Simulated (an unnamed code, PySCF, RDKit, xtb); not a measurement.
**Isomers of C3H7FMgO, a sample narrowed down**

Which of a sample of isomers of C3H7FMgO is the most stable in the gas at 298.15 K, and what are its properties? The sample is small against all isomers, and the most stable one of this formula need not be in it. One structure proposed beforehand is put among the starts (marked given), to see whether the search confirms or beats it.

The funnel: GFN2-xTB relaxations, single points with a density functional, relaxations at PBE0-D4/def2-SVP, harmonic vibrations (at GFN2-xTB), and a last energy at a higher level. All values are calculated.

1 further run of the same task is left out (set aside as unsound or not needed).

## 1. Possible bonding patterns

Isomers were drawn by moving bonds and hydrogen atoms under normal valences; this is a sample, not all of them. O–O, O–halogen and N–halogen bonds and N–N–N chains are not drawn. That gives 1 candidate.

```
label           SMILES     spin
 c133  CC(C)[O][Mg][F]  singlet
```

Candidates are built by distance geometry, with a force field where one applies, in up to four conformers (letters a to d). 6 more come from a given structure, shaken or with two atoms exchanged.

## 2. First filter: tight binding

All 8 starts are relaxed the same way. One of them, c222 (given structure shaken), in full:

Input file start.xyz:

```xyz
13
c222
C     -0.551590    -0.281788     1.208796
C      0.177423    -0.278450     0.190937
C      1.272525    -1.704869    -0.519014
F     -1.573192     3.742282    -1.719830
Mg    -1.284642     1.414268    -1.392684
O      0.128861     0.340002    -1.199972
H     -0.292343    -0.511685     1.731936
H     -1.609207    -1.079545     0.220800
H     -1.799623     1.096691     0.391765
H      0.727956     0.558475     0.531374
H      0.836949    -2.104016    -0.597801
H      1.424513    -1.321936     0.814291
H      2.406107    -1.237485    -0.779791
```

The run is started by

```console
$ xtb start.xyz --gfn 2 --opt --uhf 2
```

Standard output, cut to the lines that bear on the results:

```text
* xtb version 6.7.1
[...]
          :  # basis functions                  37          :
[...]
          :  # electrons                        34          :
[...]
          :  Hamiltonian                  GFN2-xTB          :
[...]
          :  net charge                          0          :
          :  unpaired electrons                  2          :
[...]
   *** convergence criteria satisfied after 30 iterations ***
[...]
   *** GEOMETRY OPTIMIZATION CONVERGED AFTER 48 ITERATIONS ***
[...]
   *** convergence criteria satisfied after 4 iterations ***
[...]
         ::                     SUMMARY                     ::
         :::::::::::::::::::::::::::::::::::::::::::::::::::::
         :: total energy             -19.325114763221 Eh    ::
         :: gradient norm              0.000660387590 Eh/a0 ::
         :: HOMO-LUMO gap              8.037558921818 eV    ::
         ::.................................................::
         :: SCC energy               -19.487706851442 Eh    ::
         :: -> isotropic ES            0.096882403197 Eh    ::
         :: -> anisotropic ES          0.004667322457 Eh    ::
         :: -> anisotropic XC          0.004227706456 Eh    ::
         :: -> dispersion             -0.006300617611 Eh    ::
         :: repulsion energy           0.162592088222 Eh    ::
         :: add. restraining           0.000000000000 Eh    ::
         :: total charge               0.000000000002 e     ::
         :::::::::::::::::::::::::::::::::::::::::::::::::::::
[...]
        18        1.0000           -0.2880245              -7.8375 (HOMO)
        19                          0.0073503               0.2000 (LUMO)
[...]
          | TOTAL ENERGY              -19.325114763221 Eh   |
          | GRADIENT NORM               0.000660387590 Eh/α |
          | HOMO-LUMO GAP               8.037558921818 eV   |
           -------------------------------------------------
[...]
```

## 3. What the search left

8 of the 8 relaxations converged; 4 ended on a minimum already found. 4 distinct structures remain:

```
label    start                   SMILES after     spin  energy (kcal/mol)
 c070  altered                CC(C)[O][Mg][F]  singlet                0.0
 c754  altered                CC(C)[O][Mg][F]  singlet                4.3
 c222  altered                CC(C)[O][Mg][F]  triplet               63.0
 c200  altered  [CH3][CH][O][MgH]1[CH2][F]1 ‡  singlet               71.3
```

‡ marks the bonded skeleton alone, with all bonds drawn single: no Lewis structure was assigned that passes a check against the bond lengths.

GFN2-xTB has no spin polarisation, so it can't rank spin states and is rough for open shells.

## 4. Single points on the low minima

A choice of the minima (the low ones first, few conformers of a pattern, up to a cap) and the lowest that fell apart get a single point at r2SCAN-D4/def2-SVP on the tight-binding geometry, and one at HF/STO-3G for comparison. The first, c754:

Input file input.yaml:

```yaml
crystal:
  periodic: [false, false, false]
  atoms:
    - {symbol: C, position_ang: [-0.725640, 0.104906, 0.855042]}
    - {symbol: C, position_ang: [0.525029, 0.270392, -0.004272]}
    - {symbol: C, position_ang: [1.340896, -1.030412, -0.037945]}
    - {symbol: F, position_ang: [-1.383788, 3.144657, -0.724137]}
    - {symbol: Mg, position_ang: [-0.973023, 1.798588, -1.715020]}
    - {symbol: O, position_ang: [0.202029, 0.570607, -1.316832]}
    - {symbol: H, position_ang: [-0.466766, -0.115437, 1.888314]}
    - {symbol: H, position_ang: [-1.336096, -0.705980, 0.455664]}
    - {symbol: H, position_ang: [-1.291751, 1.040297, 0.818239]}
    - {symbol: H, position_ang: [1.150175, 1.072337, 0.425485]}
    - {symbol: H, position_ang: [0.727337, -1.833209, -0.439132]}
    - {symbol: H, position_ang: [1.669366, -1.288012, 0.964898]}
    - {symbol: H, position_ang: [2.207674, -0.899889, -0.680272]}
basis:
  gaussian: {orbitals: def2-SVP}
magnetization: {spin_polarized: false, initial_magnetization: 0}
hamiltonian: {xc: r2scan, dispersion: d4}
scf: {lower_state_search: "off"}
output: {orbitals: {seedname: orbitals}}
```

The run is started by

```console
$ dft run input.yaml --threads 2 --pin off --max-ram 5220MiB --events-out events.jsonl --progress --plain --runs-dir runs
```

Standard output, cut to the lines that bear on the results:

```text
Warning: RAYON_NUM_THREADS=2 ignored (pool sized by the plan → 2); use --threads N
Functional definition: r2SCAN
  name "r2SCAN"
[...]
1350 factors; their error is unknown
[...]
mean field -13422.88539192 eV, -493.2819397945 hartree, gradient 4.9e-6 eV, S^2 0.000000; 0 other end points of the search recorded, 0 dependent functions left out
reference -13422.88540989 eV, -493.2819404548 hartree; 27, 27 occupied and 96, 96 virtual orbitals, 1350 factors
Total energy: -13422.95059474 eV, -493.2843359541 hartree
Checks for a lower state left out: stability, starts, cluster_reference, orbital_swaps, neighbouring_geometries, increment
```

Wall time 4.2 s (2 threads of AMD EPYC 7R43 (Zen 3), shared host); peak memory 0.17 GiB.

Relative energies in kcal/mol, each column from its lowest structure that stays in one piece:

```
label                         SMILES     spin  GFN2-xTB  HF/STO-3G  r2SCAN-D4/def2-SVP
 c070                CC(C)[O][Mg][F]  singlet       0.0        0.0                 0.0
 c754                CC(C)[O][Mg][F]  singlet       4.3        4.2                 2.9
 c222                CC(C)[O][Mg][F]  triplet      63.0      134.1                82.8
 c200  [CH3][CH][O][MgH]1[CH2][F]1 ‡  singlet      71.3       77.6                85.2
c200t  [CH3][CH][O][MgH]1[CH2][F]1 ‡  triplet         –          –               156.5
```

‡ marks the bonded skeleton alone, with all bonds drawn single: no Lewis structure was assigned that passes a check against the bond lengths.

## 5. Relaxing the best candidates

3 candidates are relaxed at PBE0-D4/def2-SVP (chosen among the lowest in one piece, with other spins of them). The first, c754:

Input file input.yaml:

```yaml
crystal:
  periodic: [false, false, false]
  atoms:
    - symbol: C
      position_ang: [-0.725640, 0.104906, 0.855042]
    - symbol: C
      position_ang: [0.525029, 0.270392, -0.004272]
    - symbol: C
      position_ang: [1.340896, -1.030412, -0.037945]
    - symbol: F
      position_ang: [-1.383788, 3.144657, -0.724137]
    - symbol: Mg
      position_ang: [-0.973023, 1.798588, -1.715020]
    - symbol: O
      position_ang: [0.202029, 0.570607, -1.316832]
    - symbol: H
      position_ang: [-0.466766, -0.115437, 1.888314]
    - symbol: H
      position_ang: [-1.336096, -0.705980, 0.455664]
    - symbol: H
      position_ang: [-1.291751, 1.040297, 0.818239]
    - symbol: H
      position_ang: [1.150175, 1.072337, 0.425485]
    - symbol: H
      position_ang: [0.727337, -1.833209, -0.439132]
    - symbol: H
      position_ang: [1.669366, -1.288012, 0.964898]
    - symbol: H
      position_ang: [2.207674, -0.899889, -0.680272]
basis:
  gaussian: {orbitals: def2-SVP}
hamiltonian: {xc: {name: PBE0}, dispersion: d4}
scf: {lower_state_search: off}
relax: {f_tol: 0.006}
```

The run is started by

```console
$ dft run input.yaml --threads 2 --pin off --max-ram 5220MiB --events-out events.jsonl --progress --plain --runs-dir runs
```

Standard output, cut to the lines that bear on the results:

```text
Warning: RAYON_NUM_THREADS=2 ignored (pool sized by the plan → 2); use --threads N
[...]
Functional definition: PBE0
  name "PBE0"
[...]
1315 factors; integrals over basis functions are off by at most 2.8e-4 eV
[...]
mean field -13416.20490104 eV, -493.0364362829 hartree, gradient 2.4e-6 eV, S^2 0.000000; 0 other end points of the search recorded, 0 dependent functions left out
[...]
Atom 9 at     1.292980     0.806932     0.996603 Å, force    -0.001651    -0.001299    -0.000866 eV/Å
Atom 10 at     0.442587    -1.454646    -0.889612 Å, force     0.000736     0.000026     0.000257 eV/Å
Atom 11 at     1.644361    -1.581890     0.424569 Å, force     0.000172     0.000130    -0.000438 eV/Å
Atom 12 at     1.969680    -0.536247    -0.983255 Å, force     0.000197    -0.001530    -0.000485 eV/Å
Dipole moment:     0.142183    -0.204993     0.239489 e Å
Checks for a lower state left out: stability, starts, cluster_reference, orbital_swaps, neighbouring_geometries, increment
```

It took 1.9 min on 2 threads of AMD EPYC 7R43 (Zen 3), shared host; peak memory 0.28 GiB.

Energy change by step (eV): 0.0000, -0.2441, -0.3987, -0.5056, -0.5804, -0.6309, -0.6835, -0.7257, -0.7585, -0.7876, -0.8142, -0.8315, -0.8365, -0.8494, -0.8483, -0.8524, -0.8540, -0.8543, -0.8547, -0.8552, -0.8553, -0.8553, -0.8553.

After the run. Bond lengths: C1–C2 1.523 Å, C2–C3 1.523 Å, F4–Mg5 1.759 Å, C2–O6 1.383 Å, Mg5–O6 1.764 Å, C1–H7 1.101 Å, C1–H8 1.103 Å, C1–H9 1.101 Å, C2–H10 1.111 Å, C3–H11 1.103 Å, C3–H12 1.101 Å, C3–H13 1.101 Å. Some angles: C1–C2–C3 111.6°, C1–C2–O6 110.6°, C3–C2–O6 110.6°, F4–Mg5–O6 179.2°, C2–O6–Mg5 174.2°, C1–C2–H10 107.5°, C3–C2–H10 107.5°, O6–C2–H10 108.9°, C2–C1–H7 111.7°, C2–C1–H8 110.2°.

## 6. After refinement

```
label     spin  r2SCAN-D4/def2-SVP (kcal/mol)  PBE0-D4/def2-SVP, relaxed (kcal/mol)     time                                        note
 c070  singlet                            0.0                                   0.0     84 s                        same minimum as c754
 c754  singlet                            2.9                                   0.0  1.9 min                                            
 c222  triplet                           82.8                                  69.0  7.9 min  rearranged to [CH3][C]([CH3])[O][Mg][FH] ‡
```

‡ marks the bonded skeleton alone, with all bonds drawn single: no Lewis structure was assigned that passes a check against the bond lengths.

c070: Bond lengths: C1–C2 1.523 Å, C2–C3 1.523 Å, F4–Mg5 1.759 Å, C2–O6 1.384 Å, Mg5–O6 1.764 Å, C1–H7 1.101 Å, C1–H8 1.103 Å, C1–H9 1.101 Å, C2–H10 1.111 Å, C3–H11 1.103 Å, C3–H12 1.101 Å, C3–H13 1.101 Å. Some angles: C1–C2–C3 111.6°, C1–C2–O6 110.6°, C3–C2–O6 110.6°, F4–Mg5–O6 179.2°, C2–O6–Mg5 174.4°, C1–C2–H10 107.5°, C3–C2–H10 107.5°, O6–C2–H10 108.9°, C2–C1–H7 111.7°, C2–C1–H8 110.2°.

c754: Bond lengths: C1–C2 1.523 Å, C2–C3 1.523 Å, F4–Mg5 1.759 Å, C2–O6 1.383 Å, Mg5–O6 1.764 Å, C1–H7 1.101 Å, C1–H8 1.103 Å, C1–H9 1.101 Å, C2–H10 1.111 Å, C3–H11 1.103 Å, C3–H12 1.101 Å, C3–H13 1.101 Å. Some angles: C1–C2–C3 111.6°, C1–C2–O6 110.6°, C3–C2–O6 110.6°, F4–Mg5–O6 179.2°, C2–O6–Mg5 174.2°, C1–C2–H10 107.5°, C3–C2–H10 107.5°, O6–C2–H10 108.9°, C2–C1–H7 111.7°, C2–C1–H8 110.2°.

c222: Bond lengths: C1–C2 1.508 Å, C2–C3 1.508 Å, F4–Mg5 2.031 Å, C2–O6 1.324 Å, Mg5–O6 1.931 Å, C1–H7 1.100 Å, C1–H8 1.107 Å, C1–H9 1.100 Å, C3–H11 1.107 Å, C3–H12 1.100 Å, C3–H13 1.100 Å. Some angles: C1–C2–C3 117.0°, C1–C2–O6 116.5°, C3–C2–O6 116.5°, F4–Mg5–O6 83.2°, C2–O6–Mg5 121.6°, C2–C1–H7 112.1°, C2–C1–H8 109.6°, C2–C1–H9 111.1°, C2–C3–H11 109.6°, C2–C3–H12 112.1°. A long bond or contact: C2–H10 1.557 Å.

## 7. Harmonic analysis of the finalists

The lowest few in one piece go on as finalists. In this search the thermal terms come from GFN2-xTB at its own nearest minimum. The first, c754:

Input file start.xyz:

```xyz
13
c754
C     -0.573412    -0.172770     1.357347
C      0.515057     0.287978     0.396287
C      1.183870    -0.890936    -0.298978
F     -1.502524     3.187326    -3.003989
Mg    -0.758678     2.172812    -1.773858
O      0.001424     1.174823    -0.533058
H     -0.171849    -0.839175     2.136877
H     -1.359170    -0.718648     0.808977
H     -1.038883     0.693287     1.852122
H      1.292980     0.806932     0.996603
H      0.442587    -1.454646    -0.889612
H      1.644361    -1.581890     0.424569
H      1.969680    -0.536247    -0.983255
```

The run is started by

```console
$ xtb start.xyz --gfn 2 --ohess tight
```

Standard output, cut to the lines that bear on the results:

```text
[...]
         ::                     SUMMARY                     ::
         :::::::::::::::::::::::::::::::::::::::::::::::::::::
         :: total energy             -19.425556013594 Eh    ::
         :: gradient norm              0.000149368686 Eh/a0 ::
         :: HOMO-LUMO gap              2.250776864517 eV    ::
         ::.................................................::
         :: SCC energy               -19.591335810897 Eh    ::
         :: -> isotropic ES            0.127462435515 Eh    ::
         :: -> anisotropic ES          0.003726098281 Eh    ::
         :: -> anisotropic XC          0.003454730914 Eh    ::
         :: -> dispersion             -0.007134256005 Eh    ::
         :: repulsion energy           0.165779797303 Eh    ::
         :: add. restraining           0.000000000000 Eh    ::
         :: total charge              -0.000000000000 e     ::
         :::::::::::::::::::::::::::::::::::::::::::::::::::::
[...]
          | TOTAL ENERGY              -19.425556013615 Eh   |
          | TOTAL ENTHALPY            -19.319643453010 Eh   |
          | TOTAL FREE ENERGY         -19.362028609406 Eh   |
          | GRADIENT NORM               0.000148362476 Eh/α |
[...]
```

## 8. Thermal terms of the finalists

As xtb prints them, at 298.15 K, with its own treatment of low modes:

```
label                        SMILES     spin  lowest mode (cm⁻¹)  zero-point (kcal/mol)  G − E (kcal/mol)
 c754               CC(C)[O][Mg][F]  singlet                  56                   60.6              39.9
 c222  [CH3][C]([CH3])[O][Mg][FH] ‡  triplet                 38i                   58.6              37.9
```

‡ marks the bonded skeleton alone, with all bonds drawn single: no Lewis structure was assigned that passes a check against the bond lengths.

c222 keeps an imaginary mode, a small one that points to a nearly free motion; the harmonic terms are rough for it.

## 9. Energies at the top level

Each finalist gets a single point at CCSD(T)/def2-SVP + MP2/def2-TZVPP - MP2/def2-SVP.

c754, CCSD(T)/def2-SVP:

Input file input.yaml:

```yaml
crystal:
  periodic: [false, false, false]
  atoms:
    - {symbol: C, position_ang: [-0.573412, -0.172770, 1.357347]}
    - {symbol: C, position_ang: [0.515057, 0.287978, 0.396287]}
    - {symbol: C, position_ang: [1.183870, -0.890936, -0.298978]}
    - {symbol: F, position_ang: [-1.502524, 3.187326, -3.003989]}
    - {symbol: Mg, position_ang: [-0.758678, 2.172812, -1.773858]}
    - {symbol: O, position_ang: [0.001424, 1.174823, -0.533058]}
    - {symbol: H, position_ang: [-0.171849, -0.839175, 2.136877]}
    - {symbol: H, position_ang: [-1.359170, -0.718648, 0.808977]}
    - {symbol: H, position_ang: [-1.038883, 0.693287, 1.852122]}
    - {symbol: H, position_ang: [1.292980, 0.806932, 0.996603]}
    - {symbol: H, position_ang: [0.442587, -1.454646, -0.889612]}
    - {symbol: H, position_ang: [1.644361, -1.581890, 0.424569]}
    - {symbol: H, position_ang: [1.969680, -0.536247, -0.983255]}
basis:
  gaussian: {orbitals: def2-SVP}
correlation: {method: ccsd_t, frozen_orbitals: {H: 0, Mg: 1, F: 1, O: 1, C: 1}}
```

The run is started by

```console
$ dft run input.yaml --threads 2 --pin off --max-ram 5220MiB --events-out events.jsonl --progress --plain --runs-dir runs
```

Standard output, cut to the lines that bear on the results:

```text
Warning: RAYON_NUM_THREADS=2 ignored (pool sized by the plan → 2); use --threads N
Functional definition: HF
  name "HF"
[...]
1210 factors; integrals over basis functions are off by at most 1.1e-3 eV
[...]
mean field -13371.86054125 eV, -491.4068111183 hartree, gradient 1.9e-6 eV, S^2 0.000000; 0 other end points of the search recorded, 0 dependent functions left out
6 core orbitals not correlated: weight in the atoms' cores, before any rotation towards them, 1.000 or more for the frozen orbitals, at most 0.000 for the correlated occupied ones
reference -13371.86054125 eV, -491.4068111183 hartree; 21, 21 occupied and 96, 96 virtual orbitals, 1210 factors
second order -22.94459369 eV of doubles, -0.00000000 eV of singles
cycle   1  -23.46664816 eV  change   -5.2e-1 eV  update   1.2e-1
[...]
cycle   9  -24.17278916 eV  change   -7.7e-6 eV  update   2.8e-5
perturbative correction -0.58568304 eV, -0.0215234548 hartree
Total energy: -13396.61901345 eV, -492.3166681897 hartree
```

Run time: 39 s. Hardware: 2 threads of AMD EPYC 7R43 (Zen 3), shared host; peak memory 0.88 GiB.

## 10. c754 at MP2/def2-TZVPP

input.yaml, as its differences from that of step 9:

```diff
@@ -1 +1,3 @@
+basis:
+  gaussian: {orbitals: def2-TZVPP}
 crystal:
@@ -16,4 +18,3 @@
     - {symbol: H, position_ang: [1.969680, -0.536247, -0.983255]}
-basis:
-  gaussian: {orbitals: def2-SVP}
-correlation: {method: ccsd_t, frozen_orbitals: {H: 0, Mg: 1, F: 1, O: 1, C: 1}}
+magnetization: {spin_polarized: false, initial_magnetization: 0}
+correlation: {method: mp2, frozen_orbitals: {H: 0, Mg: 1, F: 1, O: 1, C: 1}}
```

The run is started by

```console
$ dft run input.yaml --threads 2 --pin off --max-ram 5220MiB --events-out events.jsonl --progress --plain --runs-dir runs
```

Standard output, cut to the lines that bear on the results:

```text
Warning: RAYON_NUM_THREADS=2 ignored (pool sized by the plan → 2); use --threads N
[... 2 set-up lines as earlier in the session ...]
[...]
1791 factors; integrals over basis functions are off by at most 9.0e-4 eV
[...]
mean field -13383.06845503 eV, -491.8186943528 hartree, gradient 1.2e-6 eV, S^2 0.000000; 0 other end points of the search recorded, 0 dependent functions left out
6 core orbitals not correlated: weight in the atoms' cores, before any rotation towards them, 1.000 or more for the frozen orbitals, at most 0.000 for the correlated occupied ones
reference -13383.06845503 eV, -491.8186943528 hartree; 21, 21 occupied and 258, 258 virtual orbitals, 1791 factors
second order -33.15705924 eV of doubles, -0.00000000 eV of singles
Total energy: -13416.22551427 eV, -493.0371938051 hartree
```

Run time: 11 s. Hardware: 2 threads of AMD EPYC 7R43 (Zen 3), shared host; peak memory 0.8 GiB.

## 11. c222 at CCSD(T)/def2-SVP

Input file input.yaml:

```yaml
crystal:
  periodic: [false, false, false]
  atoms:
    - {symbol: C, position_ang: [-0.878901, -0.406247, 1.075089]}
    - {symbol: C, position_ang: [-0.145311, -0.199156, -0.225907]}
    - {symbol: C, position_ang: [1.109293, -1.007563, -0.440439]}
    - {symbol: F, position_ang: [0.301440, 2.274083, -0.620350]}
    - {symbol: Mg, position_ang: [-0.985707, 1.775481, -2.110380]}
    - {symbol: O, position_ang: [-0.891679, 0.027960, -1.295349]}
    - {symbol: H, position_ang: [-0.201194, -0.377051, 1.941097]}
    - {symbol: H, position_ang: [-1.375178, -1.395348, 1.068239]}
    - {symbol: H, position_ang: [-1.666394, 0.350124, 1.210045]}
    - {symbol: H, position_ang: [0.318396, 1.286750, -0.206872]}
    - {symbol: H, position_ang: [0.842539, -2.066076, -0.622156]}
    - {symbol: H, position_ang: [1.776614, -0.975122, 0.433468]}
    - {symbol: H, position_ang: [1.659821, -0.655893, -1.325678]}
basis:
  gaussian: {orbitals: def2-SVP}
magnetization: {spin_polarized: true, initial_magnetization: 2}
correlation: {method: ccsd_t, frozen_orbitals: {H: 0, Mg: 1, F: 1, O: 1, C: 1}}
scf: {omitted_lower_state_checks: [cluster_reference]}
```

The run is started by

```console
$ dft run input.yaml --threads 2 --pin off --max-ram 5220MiB --events-out events.jsonl --progress --plain --runs-dir runs
```

Standard output, cut to the lines that bear on the results:

```text
Warning: RAYON_NUM_THREADS=2 ignored (pool sized by the plan → 2); use --threads N
[... 2 set-up lines as earlier in the session ...]
[...]
1211 factors; integrals over basis functions are off by at most 1.3e-3 eV
[...]
mean field -13368.70877249 eV, -491.2909857529 hartree, gradient 2.9e-6 eV, S^2 2.010760; 0 other end points of the search recorded, 0 dependent functions left out
6 core orbitals not correlated: weight in the atoms' cores, before any rotation towards them, 1.000 or more for the frozen orbitals, at most 0.000 for the correlated occupied ones
reference -13368.70877249 eV, -491.2909857529 hartree; 22, 20 occupied and 95, 97 virtual orbitals, 1211 factors
second order -22.62651375 eV of doubles, -0.00000000 eV of singles
cycle   1  -23.12789674 eV  change   -5.0e-1 eV  update   1.2e-1
[...]
cycle  10  -23.85508094 eV  change    3.6e-5 eV  update   4.0e-5
perturbative correction -0.64269870 eV, -0.0236187418 hartree
Total energy: -13393.20655214 eV, -492.1912625497 hartree
Checks for a lower state left out: cluster_reference
```

Run time: 3.1 min. Hardware: 2 threads of AMD EPYC 7R43 (Zen 3), shared host; peak memory 2.2 GiB.

(Part 1 of 2 ends here.)
